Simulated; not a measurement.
# Sc9Al5: the cost of one run

Program: an electronic-structure code. Level of theory: DFT PBE, scalar-relativistic, plane waves, PAW. These are calculated values, not measurements.

2 further runs of the same task are left out: 1 that didn't finish, 1 set aside as unsound or not needed.

## Step 1: The system as given

Symmetry: P6_3/mmc, No. 194, hexagonal system. The conventional cell has a = 4.899 Å, b = 4.899 Å, c = 6.160 Å, α = 90.00°, β = 90.00°, γ = 120.00°. Sc (site symmetry -3m) has 8 Sc at 3.08 to 3.22 Å and 6 Al at 3.22 Å as nearest neighbours. Sc (site symmetry -6m2) has 5 Al at 2.83 to 3.08 Å and 6 Sc at 3.22 Å as nearest neighbours. Al (site symmetry -6m2) is surrounded by 11 Sc at 2.83 to 3.22 Å.

Structure file:

```cif
data_structure
_symmetry_space_group_name_H-M 'P 1'
_symmetry_Int_Tables_number 1
_cell_length_a 4.8987
_cell_length_b 4.8987
_cell_length_c 6.1598
_cell_angle_alpha 90.000
_cell_angle_beta 90.000
_cell_angle_gamma 120.000
_cell_volume 128.01
loop_
_atom_site_label
_atom_site_type_symbol
_atom_site_fract_x
_atom_site_fract_y
_atom_site_fract_z
_atom_site_occupancy
Sc1 Sc 0.00000 0.00000 0.00000 1
Sc2 Sc 0.00000 0.00000 0.50000 1
Sc3 Sc 0.33333 0.66667 0.75000 1
Sc4 Sc 0.66667 0.33333 0.25000 1
Al1 Al 0.33333 0.66667 0.25000 1
Al2 Al 0.66667 0.33333 0.75000 1
```

It goes back to an entry of the Materials Project, which need not be the stable form.

It is the result of an earlier relaxation at this level (volume 21.34 Å³/atom; gap on the mesh: none (metal)).

Bulk energy on matching settings, from an earlier run: -1603.3911 eV/atom.

## Step 2: The (001) slab

Planes are indexed in the bulk's conventional cell (P6_3/mmc (No. 194)), a = 4.899 Å, b = 4.899 Å, c = 6.160 Å, α = 90.00°, β = 90.00°, γ = 120.00°.

Cut from the relaxed bulk: a (001) slab, 12.3 Å thick as cut, with 15 Å of vacuum; its outer planes are ScAl (top) and ScAl (bottom).

The slab as cut. Its planes from the bottom up:

| plane | atoms per cell | height over the lowest (Å) |
| --- | --- | --- |
| 1 | ScAl | 0.00 |
| 2 | Sc | 1.54 |
| 3 | ScAl | 3.08 |
| 4 | Sc | 4.62 |
| 5 | ScAl | 6.16 |
| 6 | Sc | 7.70 |
| 7 | ScAl | 9.24 |
| 8 | Sc | 10.78 |
| 9 | ScAl | 12.32 |

## Step 3: Single point on the unrelaxed (001) slab

A dipole layer in the vacuum cancels the field that periodic copies would set up if the slab's two faces differ.

input.yaml

```yaml
crystal:
  lattice:
    - [4.8986562719, 0.0, 0.0]
    - [-2.4493281359, 4.2423607758, 0.0]
    - [0.0, 0.0, 27.3195150812]
  atoms:
    - { symbol: Sc, position: [0.6666666667, 0.3333333333, 0.2745290309] }
    - { symbol: Al, position: [0.3333333333, 0.6666666667, 0.2745290309] }
    - { symbol: Sc, position: [0.0, 0.0, 0.3308967732] }
    - { symbol: Sc, position: [0.3333333333, 0.6666666667, 0.3872645155] }
    - { symbol: Al, position: [0.6666666667, 0.3333333333, 0.3872645155] }
    - { symbol: Sc, position: [0.0, 0.0, 0.4436322577] }
    - { symbol: Sc, position: [0.6666666667, 0.3333333333, 0.5] }
    - { symbol: Al, position: [0.3333333333, 0.6666666667, 0.5] }
    - { symbol: Sc, position: [0.0, 0.0, 0.5563677423] }
    - { symbol: Sc, position: [0.3333333333, 0.6666666667, 0.6127354845] }
    - { symbol: Al, position: [0.6666666667, 0.3333333333, 0.6127354845] }
    - { symbol: Sc, position: [0.0, 0.0, 0.6691032268] }
    - { symbol: Sc, position: [0.6666666667, 0.3333333333, 0.7254709691] }
    - { symbol: Al, position: [0.3333333333, 0.6666666667, 0.7254709691] }
basis:
  ecutwfc: 420
kpoints:
  mp_grid: { grid: [9, 9, 1] }
hamiltonian:
  xc: pbe
scf:
  occupations: { method: gaussian, width: 0.1 }
output:
  forces: true
  stress: true
  eigenvalues: true
  write_density: true
  write_potential: true
  elf: true
  volumetric_format: npy
efield:
  axis: 3
  dipole_correction: true
  ramp_width: 0.04
```

Command:

```sh
dft run input.yaml --threads 1 --pin off --max-ram 2560MiB --backend cpu --events-out ev --progress --plain --runs-dir out
```

**Question.** How long does this run take on 1 thread of Intel Xeon at 2.50GHz (Skylake/Cascade Lake), shared host, and how much memory does it need?

About 2.4 min, with a peak of 0.85 GiB.
